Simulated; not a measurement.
**SiTe3: one candidate structure**

Where does SiTe3 go from the start given, Cu3Au (L1_2) type (Pm-3m, No. 221)?

Computed with an electronic-structure code (DFT PBE, scalar-relativistic, plane waves, PAW, unless a step's input says otherwise).

1 further run of the same task is left out (it didn't finish).

**1. Starting point**

It takes space group Pm-3m (No. 221, cubic). The conventional cell has a = 4.806 Å, b = 4.806 Å, c = 4.806 Å, α = 90.00°, β = 90.00°, γ = 90.00°. Si (site symmetry m-3m) has 12 Te at 3.40 Å as nearest neighbours. Around Te (site symmetry 4/mmm) lie 4 Si at 3.40 Å and 8 Te at 3.40 Å.

As a file:

```cif
data_structure
_symmetry_space_group_name_H-M 'P 1'
_symmetry_Int_Tables_number 1
_cell_length_a 4.8059
_cell_length_b 4.8059
_cell_length_c 4.8059
_cell_angle_alpha 90.000
_cell_angle_beta 90.000
_cell_angle_gamma 90.000
_cell_volume 111.00
loop_
_atom_site_label
_atom_site_type_symbol
_atom_site_fract_x
_atom_site_fract_y
_atom_site_fract_z
_atom_site_occupancy
Si1 Si 0.00000 0.00000 0.00000 1
Te1 Te 0.00000 0.50000 0.50000 1
Te2 Te 0.50000 0.00000 0.50000 1
Te3 Te 0.50000 0.50000 0.00000 1
```

This is candidate A: Cu3Au (L1_2) type (Pm-3m, No. 221).

**2. A first look at the start (candidate A)**

File input.yaml:

```yaml
crystal:
  lattice:
    - [4.8059440418, 0.0, 0.0]
    - [0.0, 4.8059440418, 0.0]
    - [0.0, 0.0, 4.8059440418]
  atoms:
    - { symbol: Si, position: [0.0, 0.0, 0.0] }
    - { symbol: Te, position: [0.0, 0.5, 0.5] }
    - { symbol: Te, position: [0.5, 0.0, 0.5] }
    - { symbol: Te, position: [0.5, 0.5, 0.0] }
basis:
  ecutwfc: 420
kpoints:
  mp_grid: { grid: [4, 4, 4] }
hamiltonian:
  xc: pbe
scf:
  occupations: { method: gaussian, width: 0.1 }
  lower_state_search: "off"
output:
  forces: true
  stress: true
  eigenvalues: true
```

Run with:

```console
> dft run input.yaml --threads 1 --pin off --max-ram 2560MiB --backend cpu --events-out ev --progress --plain --runs-dir out
```

Output, cut to the lines that bear on the results:

```text
[...]
SCF converged after 7 iterations
Free energy (F): -21573.063254 eV
[...]
E sigma→0 (E₀):  -21573.050907 eV
Entropy (-TS):   -0.024694 eV (-6.173 meV/atom)
Fermi energy:    9.782710 eV
[...]
--- Forces (eV/Å), atoms counted from 1 ---
  atom   1  Si    -0.00000000     0.00000000    -0.00000000
  atom   2  Te     0.00000000     0.00000000    -0.00000000
  atom   3  Te     0.00000000    -0.00000000     0.00000000
  atom   4  Te     0.00000000    -0.00000000    -0.00000000
[...]
--- Stress (GPa, compression-positive) ---
       -2.863869      -0.000000       0.000000
       -0.000000      -2.863869       0.000000
        0.000000      -0.000000      -2.863869
  P = ⅓ Tr σ = -2.8639 GPa (-28.639 kbar)
--- Band table (eV; the first three rows and the last of 10) ---
[...]
```

Wall time 2.5 s (1 thread of Intel Xeon Platinum 8259CL at 2.50GHz (Skylake/Cascade Lake), shared host); peak memory 0.41 GiB.

From the probe: pressure -2.9 GPa, largest force 0.00 eV/Å, gap on this mesh none (metal). By this gap the next run takes a mesh of 10×10×10.

**3. Full relaxation (candidate A)**

Edit input.yaml of step 2 so:

```diff
@@ -13,3 +13,3 @@
 kpoints:
-  mp_grid: { grid: [4, 4, 4] }
+  mp_grid: { grid: [10, 10, 10] }
 hamiltonian:
@@ -18,3 +18,2 @@
   occupations: { method: gaussian, width: 0.1 }
-  lower_state_search: "off"
 output:
@@ -23 +22,6 @@
   eigenvalues: true
+relax:
+  adjacent_minimum: "off"
+  f_tol: 0.01
+  max_steps: 80
+  cell: { stress_tol: 0.05 }
```

Run with:

```console
> dft run input.yaml --threads 1 --pin off --max-ram 2560MiB --backend cpu --events-out ev --progress --plain --runs-dir out
```

Output:

```text
Warning: RAYON_NUM_THREADS=1 ignored (pool sized by the plan → 1); use --threads N
Engine: dft, x86_64-unknown-linux-gnu
Pseudopotentials: kind: paw
Pseudopotential: Si, paw, valence charge 4, recommended cutoff 420 eV (normal), Si.paw
Pseudopotential: Te, paw, valence charge 16, recommended cutoff 420 eV (normal), Te.paw
Functional definition: PBE
  parameter kappa = 0.804
  parameter beta = 0.06672455060314922
  exchange = pbe_x(kappa = kappa, mu = beta*pi^2/3)
  correlation = pbe_c(beta = beta)
Crystal: 4 atoms, lattice volume = 111.003 Å³
Basis set: ecut = 420 eV, 2109 PW (Γ), exchange–correlation on 72×72×72 points (8 copies of the dense FFT grid, shifted against one another)
Bands: 32, of which v1, the nominal top of the filled ones, is band 26 counted from 1 (25 counted from 0)
Symmetry: 48 space group operations
Space group: Pm-3m (ITA 221), of the structure as read, at distance tolerance 4.8e-5 Å
k-points: 56 of 1000
Non-local potential: Si, projectors of the file, l = 0: 2, l = 1: 2, l = 2: 2
Non-local potential: Te, projectors of the file, l = 0: 2, l = 1: 2, l = 2: 2, l = 3: 2
PAW form: soft (Blöchl's): semilocal exchange-correlation on the pseudo side does not see the compensation charge
PAW one-centre angular grid: Si, 110 points (default); XC on 64 Gauss nodes
PAW one-centre angular grid: Te, 590 points (default); XC on 64 Gauss nodes
Initial density: superposition of atomic densities (neutral atoms: chi_scale 0, normalization atom), corrected by the library's trained network
Initial wavefunctions: pseudopotential atomic-orbital guess
Functional: x = pbe(κ = 0.804, μ = 0.2195149727645171), c = pbe(β = 0.06672455060314922)
SCF iter   1: F=—  HF=-21573.124415 eV  |F-HF|=—  |Δ(HF+E_count)|=         —  Δρ=1.19e-3  dr2=3.04e-3  ethr=1.77e-3  ⟨swp⟩=7.4  Hψ=7927  notcnv=0
preconditioner: auto → Kerker (q_TF=auto, 2.404 Å⁻¹)  [metal: Δε(μ)=0.001 eV  Ē_g=7.629 eV  σ=0.100 eV  W_gap=0.01  n_scr=26 (ndim 8)  ℏωp=16.5 eV  f_vac=0.000  D(μ)=4.03/eV (n_scr^D=26)]
SCF iter   2: F=—  HF=-21573.121993 eV  |F-HF|=—  |Δ(HF+E_count)|=   2.42e-3  Δρ=6.51e-4  dr2=7.74e-4  ethr=5.85e-6  ⟨swp⟩=2.1  Hψ=2892  notcnv=0
SCF iter   3: F=—  HF=-21573.122157 eV  |F-HF|=—  |Δ(HF+E_count)|=   1.64e-4  Δρ=1.50e-4  dr2=3.24e-5  ethr=1.49e-6  ⟨swp⟩=2.1  Hψ=2515  notcnv=0
SCF iter   4: F=—  HF=-21573.122158 eV  |F-HF|=—  |Δ(HF+E_count)|=   1.29e-6  Δρ=8.64e-5  dr2=9.93e-6  ethr=6.23e-8  ⟨swp⟩=2.0  Hψ=3048  notcnv=0
SCF iter   5: F=—  HF=-21573.122160 eV  |F-HF|=—  |Δ(HF+E_count)|=   2.40e-6  Δρ=2.30e-5  dr2=8.24e-7  ethr=1.91e-8  ⟨swp⟩=3.0  Hψ=3470  notcnv=0
SCF iter   6: F=-21573.122160 eV  HF=-21573.122160 eV  |F-HF|=5.24e-9  |Δ(HF+E_count)|=   1.62e-7  Δρ=3.92e-6  dr2=1.90e-8  ethr=1.92e-10  ⟨swp⟩=6.9  Hψ=9292  notcnv=0
SCF 1 converged in 6 iterations: F = -21573.122160 eV  dr2 = 1.90e-8
relax step   1: F+E_penalty+E_count = -21573.12216006 eV  Δ(F+E_penalty+E_count) = +0.000e0 eV  max|allowed force component| = 1.635e-29 eV/Å  Δτ_max = 0.0000 Å  P = -2.887 GPa  Ω = 111.003 Å³  (6 SCF iters, dr2 threshold 1.00e-7 eV, accepted)
Crystal: 4 atoms, lattice volume = 102.921 Å³
Basis set: ecut = 420 eV, 2007 PW (Γ), exchange–correlation on 72×72×72 points (8 copies of the dense FFT grid, shifted against one another)
Initial density: handed on by an earlier stage of this run
Initial wavefunctions: those handed on with the density
iter 1 solved again at ethr=6.87e-5 eV; its pass at ethr=3.10e-3 eV (dr2=3.57e-2 eV) is discarded
SCF iter   1: F=—  HF=-21573.193515 eV  |F-HF|=—  |Δ(HF+E_count)|=         —  Δρ=3.03e-3  dr2=3.62e-2  ethr=6.87e-5  ⟨swp⟩=1.2  Hψ=9107  notcnv=0
preconditioner: auto → Kerker (q_TF=auto, 2.435 Å⁻¹)  [metal: Δε(μ)=0.041 eV  Ē_g=7.970 eV  σ=0.100 eV  W_gap=0.22  n_scr=26 (ndim 8)  ℏωp=17.2 eV  f_vac=0.000  D(μ)=3.43/eV (n_scr^D=26)]
SCF iter   2: F=—  HF=-21573.187441 eV  |F-HF|=—  |Δ(HF+E_count)|=   6.07e-3  Δρ=1.45e-3  dr2=8.75e-3  ethr=6.87e-5  ⟨swp⟩=1.1  Hψ=1798  notcnv=0
SCF iter   3: F=—  HF=-21573.185646 eV  |F-HF|=—  |Δ(HF+E_count)|=   1.79e-3  Δρ=2.71e-4  dr2=1.33e-4  ethr=1.68e-5  ⟨swp⟩=2.0  Hψ=2097  notcnv=0
SCF iter   4: F=—  HF=-21573.185645 eV  |F-HF|=—  |Δ(HF+E_count)|=   1.02e-6  Δρ=8.51e-5  dr2=1.28e-5  ethr=2.56e-7  ⟨swp⟩=2.1  Hψ=2317  notcnv=0
SCF iter   5: F=—  HF=-21573.185643 eV  |F-HF|=—  |Δ(HF+E_count)|=   1.49e-6  Δρ=2.91e-5  dr2=1.46e-6  ethr=2.47e-8  ⟨swp⟩=3.0  Hψ=3552  notcnv=0
SCF iter   6: F=-21573.185643 eV  HF=-21573.185643 eV  |F-HF|=2.11e-8  |Δ(HF+E_count)|=   1.32e-8  Δρ=6.55e-6  dr2=4.86e-8  ethr=7.69e-10  ⟨swp⟩=7.3  Hψ=7727  notcnv=0
SCF 2 converged in 6 iterations: F = -21573.185643 eV  dr2 = 4.86e-8
relax step   2: F+E_penalty+E_count = -21573.18564324 eV  Δ(F+E_penalty+E_count) = -6.348e-2 eV  max|allowed force component| = 6.245e-30 eV/Å  Δτ_max = 0.0000 Å  P = +0.692 GPa  Ω = 102.921 Å³  energy of the carried Pulay correction = +1.396e-3 eV  (6 SCF iters, dr2 threshold 4.00e-7 eV, accepted)
Crystal: 4 atoms, lattice volume = 104.391 Å³
iter 1 solved again at ethr=2.45e-6 eV; its pass at ethr=3.10e-3 eV (dr2=1.27e-3 eV) is discarded
SCF iter   1: F=—  HF=-21573.188414 eV  |F-HF|=—  |Δ(HF+E_count)|=         —  Δρ=5.95e-4  dr2=1.43e-3  ethr=2.45e-6  ⟨swp⟩=2.0  Hψ=8887  notcnv=0
preconditioner: auto → Kerker (q_TF=auto, 2.429 Å⁻¹)  [metal: Δε(μ)=0.011 eV  Ē_g=7.926 eV  σ=0.100 eV  W_gap=0.06  n_scr=26 (ndim 8)  ℏωp=17.0 eV  f_vac=0.000  D(μ)=3.60/eV (n_scr^D=26)]
SCF iter   2: F=—  HF=-21573.188179 eV  |F-HF|=—  |Δ(HF+E_count)|=   2.35e-4  Δρ=2.82e-4  dr2=3.40e-4  ethr=2.45e-6  ⟨swp⟩=1.1  Hψ=1798  notcnv=0
SCF iter   3: F=—  HF=-21573.188127 eV  |F-HF|=—  |Δ(HF+E_count)|=   5.19e-5  Δρ=5.26e-5  dr2=4.20e-6  ethr=6.54e-7  ⟨swp⟩=2.0  Hψ=2155  notcnv=0
SCF iter   4: F=—  HF=-21573.188127 eV  |F-HF|=—  |Δ(HF+E_count)|=   7.34e-9  Δρ=1.52e-5  dr2=5.04e-7  ethr=7.69e-10  ⟨swp⟩=7.7  Hψ=8069  notcnv=0
SCF iter   5: F=-21573.188127 eV  HF=-21573.188127 eV  |F-HF|=3.55e-9  |Δ(HF+E_count)|=   3.09e-8  Δρ=3.95e-6  dr2=2.78e-8  ethr=7.69e-10  ⟨swp⟩=4.1  Hψ=5572  notcnv=0
SCF 3 converged in 5 iterations: F = -21573.188127 eV  dr2 = 2.78e-8
relax step   3: F+E_penalty+E_count = -21573.18812729 eV  Δ(F+E_penalty+E_count) = -2.484e-3 eV  max|allowed force component| = 4.174e-30 eV/Å  Δτ_max = 0.0000 Å  P = -0.083 GPa  Ω = 104.391 Å³  energy of the carried Pulay correction = +1.135e-3 eV  (5 SCF iters, dr2 threshold 4.00e-7 eV, accepted)
Crystal: 4 atoms, lattice volume = 104.231 Å³
iter 1 solved again at ethr=3.02e-8 eV; its pass at ethr=3.10e-3 eV (dr2=1.57e-5 eV) is discarded
SCF iter   1: F=—  HF=-21573.188189 eV  |F-HF|=—  |Δ(HF+E_count)|=         —  Δρ=6.35e-5  dr2=1.59e-5  ethr=3.02e-8  ⟨swp⟩=2.0  Hψ=8683  notcnv=0
preconditioner: auto → Kerker (q_TF=auto, 2.430 Å⁻¹)  [metal: Δε(μ)=0.018 eV  Ē_g=7.929 eV  σ=0.100 eV  W_gap=0.10  n_scr=26 (ndim 8)  ℏωp=17.1 eV  f_vac=0.000  D(μ)=3.54/eV (n_scr^D=26)]
SCF iter   2: F=—  HF=-21573.188199 eV  |F-HF|=—  |Δ(HF+E_count)|=   1.00e-5  Δρ=3.03e-5  dr2=3.82e-6  ethr=3.02e-8  ⟨swp⟩=1.1  Hψ=1796  notcnv=0
SCF iter   3: F=—  HF=-21573.188198 eV  |F-HF|=—  |Δ(HF+E_count)|=   7.37e-7  Δρ=5.13e-6  dr2=3.13e-8  ethr=7.34e-9  ⟨swp⟩=2.0  Hψ=2170  notcnv=0
SCF iter   4: F=-21573.188198 eV  HF=-21573.188198 eV  |F-HF|=1.50e-9  |Δ(HF+E_count)|=   2.16e-9  Δρ=1.38e-6  dr2=3.91e-9  ethr=3.35e-11  ⟨swp⟩=6.0  Hψ=6719  notcnv=0
SCF 4 converged in 4 iterations: F = -21573.188198 eV  dr2 = 3.91e-9
relax step   4: F+E_penalty+E_count = -21573.18819846 eV  Δ(F+E_penalty+E_count) = -7.117e-5 eV  max|allowed force component| = 1.976e-30 eV/Å  Δτ_max = 0.0000 Å  P = -0.002 GPa  Ω = 104.231 Å³  energy of the carried Pulay correction = +1.163e-3 eV  (4 SCF iters, dr2 threshold 1.74e-8 eV, accepted)
Basis set: ecut = 420 eV, 2007 PW (Γ), exchange–correlation on 64×64×64 points (8 copies of the dense FFT grid, shifted against one another)
Initial wavefunctions: pseudopotential atomic-orbital guess (no wavefunctions were taken with the density)
iter 1 solved again at ethr=2.18e-7 eV; its pass at ethr=3.10e-3 eV (dr2=1.13e-4 eV) is discarded
SCF iter   1: F=—  HF=-21573.187119 eV  |F-HF|=—  |Δ(HF+E_count)|=         —  Δρ=5.71e-5  dr2=4.67e-7  ethr=2.18e-7  ⟨swp⟩=3.0  Hψ=12440  notcnv=0
preconditioner: auto → Kerker (q_TF=auto, 2.430 Å⁻¹)  [metal: Δε(μ)=0.018 eV  Ē_g=7.930 eV  σ=0.100 eV  W_gap=0.10  n_scr=26 (ndim 8)  ℏωp=17.1 eV  f_vac=0.000  D(μ)=3.54/eV (n_scr^D=26)]
SCF iter   2: F=—  HF=-21573.187049 eV  |F-HF|=—  |Δ(HF+E_count)|=   7.04e-5  Δρ=2.90e-5  dr2=1.24e-7  ethr=8.98e-10  ⟨swp⟩=2.1  Hψ=3251  notcnv=0
SCF iter   3: F=—  HF=-21573.187049 eV  |F-HF|=—  |Δ(HF+E_count)|=   3.99e-7  Δρ=6.42e-6  dr2=1.21e-8  ethr=2.39e-10  ⟨swp⟩=2.0  Hψ=3221  notcnv=0
SCF iter   4: F=—  HF=-21573.187049 eV  |F-HF|=—  |Δ(HF+E_count)|=   1.59e-8  Δρ=6.08e-7  dr2=3.02e-10  ethr=2.32e-11  ⟨swp⟩=2.0  Hψ=2408  notcnv=0
SCF iter   5: F=-21573.187049 eV  HF=-21573.187049 eV  |F-HF|=0.00e0  |Δ(HF+E_count)|=  1.02e-10  Δρ=1.04e-7  dr2=9.48e-12  ethr=1.00e-12  ⟨swp⟩=6.9  Hψ=7984  notcnv=0
SCF 5 converged in 5 iterations: F = -21573.187049 eV  dr2 = 9.48e-12
relax step   5: F+E_penalty+E_count = -21573.18704908 eV  Δ(F+E_penalty+E_count) = +1.149e-3 eV  max|allowed force component| = 3.815e-30 eV/Å  Δτ_max = 0.0000 Å  P = -0.004 GPa  Ω = 104.231 Å³  stress off target by 3.99e-3 GPa  SCF on the basis re-selected at this cell (its energy is not comparable with the rows above)  (5 SCF iters)
basis re-selected at this cell: Δ(F+E_penalty+E_count) = +1.149e-3 eV, ΔP = -0.002 GPa vs the last step (what re-selecting the basis moved, of the pressure what is left beyond the Pulay correction that the steps carried, after the strain that the cell walked since its last selection, with what the two solves' SCF thresholds leave and, on support functions, any second-order correction that the steps lacked; it is no measure of the basis error at this ecutwfc). The dense FFT grid was sized anew with the basis: this SCF ran on 32×32×32 points, the steps before it on 36×36×36, so part of this shift can come from that change (see relax.cell in the input reference). This SCF's stress stands 3.99e-3 GPa from its target on what of the cell is left free (relax.cell.stress_tol is 5.00e-2 GPa) and its largest allowed force component is 3.81e-30 eV/Å (relax.f_tol is 1.00e-2 eV/Å): within both
SCF converged after 5 iterations
Free energy (F): -21573.187049 eV
Harris-Foulkes:  -21573.187049 eV  (|F-HF|=0.00e0)
Internal energy: -21573.169348 eV  (E = F + TS)
E sigma→0 (E₀):  -21573.178199 eV
Entropy (-TS):   -0.017701 eV (-4.425 meV/atom)
Fermi energy:    10.714520 eV
--- Per-component energies (eV) ---
  E_band       = -685.926079
  E_kinetic    = 576.492727
  E_local      = -3551.079987  (includes V_loc(G=0)·N_el)
  E_nonlocal   = -905.918587
  E_hartree    = 2345.286155
  E_xc         = -426.776336
  E_vxc        = -357.283260  (∫ρ·V_xc dr)
  E_paw        = -14496.980068  (= ΣΔE_a)
  E_vpaw       = -1138.708613  (= ΣTr[D̂ρ^β])
  E_aug_tail   = -0.000689  (compensation charges beyond the density's cutoff)
  E_ewald      = -5114.192564
  E_smearing   = -0.017701  (= −TS)
  E_closure    = 0.000000  (closes the sum)
  Σ components = -21573.187049   (vs F -21573.187049, Δ=0.00e0)
--- Forces (eV/Å), atoms counted from 1 ---
  atom   1  Si    -0.00000000     0.00000000     0.00000000
  atom   2  Te     0.00000000     0.00000000    -0.00000000
  atom   3  Te    -0.00000000     0.00000000    -0.00000000
  atom   4  Te    -0.00000000    -0.00000000    -0.00000000
  max |Σ_I F_I| component: 3.67e-30 eV/Å
--- Stress (GPa, compression-positive) ---
       -0.003988       0.000000      -0.000000
        0.000000      -0.003988      -0.000000
       -0.000000      -0.000000      -0.003988
  P = ⅓ Tr σ = -0.0040 GPa (-0.040 kbar)
--- Band table (eV; the first three rows and the last of 56) ---
  k-point 0: bands = ["-26.6955", "-26.6941", "-26.6941", "-26.6941", "-26.6653", "-26.6653", "-26.6418", "-26.6418", "-26.6359", "-26.6359", "-26.6359", "-26.6306", "-26.6306", "-26.6306", "-26.6116", "-3.2580", "0.8680", "0.8680", "4.5080", "5.3633", "5.3633", "5.3633", "10.0099", "10.0099", "10.0099", "10.7963", "10.7963", "10.7963", "14.6157", "14.6157", "14.6378", "14.8050"]
  k-point 1: bands = ["-26.6948", "-26.6941", "-26.6927", "-26.6927", "-26.6659", "-26.6653", "-26.6417", "-26.6411", "-26.6374", "-26.6374", "-26.6360", "-26.6306", "-26.6306", "-26.6306", "-26.6123", "-3.1998", "0.6821", "0.8813", "4.2639", "5.4290", "5.4290", "5.8954", "9.8041", "9.8541", "9.8541", "10.5530", "10.7111", "10.7111", "14.5157", "14.5869", "14.5869", "14.7409"]
  k-point 2: bands = ["-26.6939", "-26.6929", "-26.6886", "-26.6886", "-26.6677", "-26.6652", "-26.6417", "-26.6415", "-26.6415", "-26.6392", "-26.6359", "-26.6308", "-26.6306", "-26.6306", "-26.6141", "-3.0276", "0.2044", "0.9168", "4.0486", "5.6242", "5.6242", "6.8771", "9.3077", "9.3077", "9.3538", "10.0503", "10.7485", "10.7485", "13.8452", "14.0752", "14.0752", "15.0576"]
  k-point 55: bands = ["-26.6844", "-26.6844", "-26.6844", "-26.6694", "-26.6694", "-26.6694", "-26.6610", "-26.6610", "-26.6610", "-26.6424", "-26.6259", "-26.6259", "-26.6210", "-26.6210", "-26.6210", "-0.5003", "-0.5003", "-0.5003", "3.6447", "4.0211", "4.7802", "4.7802", "4.7802", "12.6735", "12.6735", "12.8770", "12.8770", "12.8770", "14.0334", "14.0334", "14.0334", "18.0855"]
--- Relaxed structure (4 steps of the walk, 4 accepted, 1 SCFs on fresh bases) ---
  F+E_penalty+E_count = -21573.18704908 eV   max|allowed force component| = 3.815e-30 eV/Å   (the final SCF, on the basis selected at the relaxed cell)
  cell:  # Å, volume = 104.2312 Å³
    - [4.706150892983282, 3.8518598887744726e-34, -1.5407439555097887e-33]
    - [5.135813185032629e-34, 4.706150892983282, -9.62964972193618e-35]
    - [-1.2839532962581571e-33, -9.62964972193618e-35, 4.706150892983282]
  atoms:
    - { symbol: Si, position: [2.8026140228382193e-39, -3.082875414466747e-39, -5.605228020856401e-40] }
    - { symbol: Te, position: [-6.6243606658259116e-40, 0.5, 0.5] }
    - { symbol: Te, position: [0.5, 2.2166128985920596e-39, 0.5] }
    - { symbol: Te, position: [0.5, 0.5, -5.605228025709501e-40] }
```

Wall time 63 s (1 thread of Intel Xeon Platinum 8259CL at 2.50GHz (Skylake/Cascade Lake), shared host); peak memory 0.53 GiB.

Step by step:

| step | E - E(step 1) (eV/cell) | largest force component (eV/Å) | pressure (GPa) | volume (Å³) |
| --- | --- | --- | --- | --- |
| 1 | 0.0000 | 0.0000 | -2.89 | 111.00 |
| 2 | -0.0635 | 0.0000 | 0.69 | 102.92 |
| 3 | -0.0660 | 0.0000 | -0.08 | 104.39 |
| 4 | -0.0660 | 0.0000 | 0.00 | 104.23 |
| 5 | -0.0649 | 0.0000 | 0.00 | 104.23 |

Step 1 is the start. Step 5 repeats the geometry before it on a plane-wave basis chosen anew for that cell, so its energy need not be comparable with the rows above.

|  | before | after | change |
| --- | --- | --- | --- |
| a (Å) | 4.806 | 4.706 | -2.1 % |
| b (Å) | 4.806 | 4.706 | -2.1 % |
| c (Å) | 4.806 | 4.706 | -2.1 % |
| volume (Å³/atom) | 27.75 | 26.06 | -6.1 % |
| shortest distance (Å) | 3.398 | 3.328 | -2.1 % |
| space group (0.01 Å) | Pm-3m | Pm-3m | same |

The run keeps the 48 symmetry operations of the start, so it could not have lowered the symmetry.

**4. Relaxation repeated from the new cell (candidate A)**

Edit input.yaml of step 3 so:

```diff
@@ -2,5 +2,5 @@
   lattice:
-    - [4.8059440418, 0.0, 0.0]
-    - [0.0, 4.8059440418, 0.0]
-    - [0.0, 0.0, 4.8059440418]
+    - [4.706150893, 0.0, 0.0]
+    - [0.0, 4.706150893, 0.0]
+    - [0.0, 0.0, 4.706150893]
   atoms:
```

Run with:

```console
> dft run input.yaml --threads 1 --pin off --max-ram 2560MiB --backend cpu --events-out ev --progress --plain --runs-dir out
```

Output, cut to the lines that bear on the results:

```text
Warning: RAYON_NUM_THREADS=1 ignored (pool sized by the plan → 1); use --threads N
[...]
[... 4 set-up lines as earlier in the session ...]
[...]
Crystal: 4 atoms, lattice volume = 104.231 Å³
Basis set: ecut = 420 eV, 2007 PW (Γ), exchange–correlation on 64×64×64 points (8 copies of the dense FFT grid, shifted against one another)
Bands: 32, of which v1, the nominal top of the filled ones, is band 26 counted from 1 (25 counted from 0)
[... 1 set-up line as earlier in the session ...]
Space group: Pm-3m (ITA 221), of the structure as read, at distance tolerance 4.7e-5 Å
k-points: 56 of 1000
[...]
SCF iter   1: F=—  HF=-21573.188518 eV  |F-HF|=—  |Δ(HF+E_count)|=         —  Δρ=1.24e-3  dr2=1.39e-3  ethr=1.77e-3  ⟨swp⟩=7.5  Hψ=7988  notcnv=0
[...]
  atom   1  Si    -0.00000000     0.00000000    -0.00000000
  atom   2  Te     0.00000000    -0.00000000     0.00000000
  atom   3  Te     0.00000000    -0.00000000    -0.00000000
  atom   4  Te     0.00000000     0.00000000    -0.00000000
[...]
--- Stress (GPa, compression-positive) ---
       -0.003986      -0.000000       0.000000
        0.000000      -0.003986      -0.000000
        0.000000       0.000000      -0.003986
  P = ⅓ Tr σ = -0.0040 GPa (-0.040 kbar)
--- Band table (eV; the first three rows and the last of 56) ---
[...]
--- Relaxed structure (1 steps of the walk, 1 accepted, 1 SCFs on fresh bases) ---
  F+E_penalty+E_count = -21573.18704908 eV   max|allowed force component| = 2.927e-29 eV/Å   (the final SCF, on the basis selected at the relaxed cell)
  cell:  # Å, volume = 104.2312 Å³
    - [4.706150893, 0.0, 0.0]
    - [0.0, 4.706150893, 0.0]
    - [0.0, 0.0, 4.706150893]
  atoms:
    - { symbol: Si, position: [0.0, 0.0, 0.0] }
    - { symbol: Te, position: [0.0, 0.5, 0.5] }
    - { symbol: Te, position: [0.5, 0.0, 0.5] }
    - { symbol: Te, position: [0.5, 0.5, 0.0] }
```

Wall time 21 s (1 thread of Intel Xeon Platinum 8259CL at 2.50GHz (Skylake/Cascade Lake), shared host); peak memory 0.5 GiB.

Step by step:

| step | E - E(step 1) (eV/cell) | largest force component (eV/Å) | pressure (GPa) | volume (Å³) |
| --- | --- | --- | --- | --- |
| 1 | 0.0000 | 0.0000 | 0.00 | 104.23 |
| 2 | 0.0000 | 0.0000 | 0.00 | 104.23 |

Step 1 is the start. Step 2 repeats the geometry before it on a plane-wave basis chosen anew for that cell, so its energy need not be comparable with the rows above.

|  | before | after | change |
| --- | --- | --- | --- |
| a (Å) | 4.706 | 4.706 | 0.0 % |
| b (Å) | 4.706 | 4.706 | 0.0 % |
| c (Å) | 4.706 | 4.706 | 0.0 % |
| volume (Å³/atom) | 26.06 | 26.06 | 0.0 % |
| shortest distance (Å) | 3.328 | 3.328 | 0.0 % |
| space group (0.01 Å) | Pm-3m | Pm-3m | same |

The run keeps the 48 symmetry operations of the start, so it could not have lowered the symmetry.

**5. What came out**

Formation energies count from the elements, computed with the same settings in runs not shown here.

Rows marked E are candidates relaxed earlier by the same steps.

| candidate | start | space group at the end | atoms | volume (Å³/atom) | energy above the lowest (meV/atom) | gap on the mesh (eV) | formation energy (eV/atom) |
| --- | --- | --- | --- | --- | --- | --- | --- |
| E3 | Ni3Sn (D0_19) type (P6_3/mmc, No. 194) | P6_3/mmc | 8 | 28.81 | 0.0 | 0.00 | +0.262 |
| E1 | BiF3 (D0_3) type (Fm-3m, No. 225) | Fm-3m | 4 | 25.80 | 242.1 | 0.00 | +0.504 |
| E2 | ReO3 type (Pm-3m, No. 221) | Pm-3m | 4 | 38.24 | 295.2 | 0.00 | +0.557 |
| A | Cu3Au (L1_2) type (Pm-3m, No. 221) | Pm-3m | 4 | 26.06 | 364.2 | 0.00 | +0.627 |

**Reading.** The lowest is E3, in P6_3/mmc; E1 follows 242 meV/atom higher. Other structures, not tried here, may lie lower. The lowest formation energy here, +0.26 eV/atom, is positive, so the elements lie lower than the structures tried; another structure of the compound can lie lower. The runs treat Te without spin-orbit coupling.
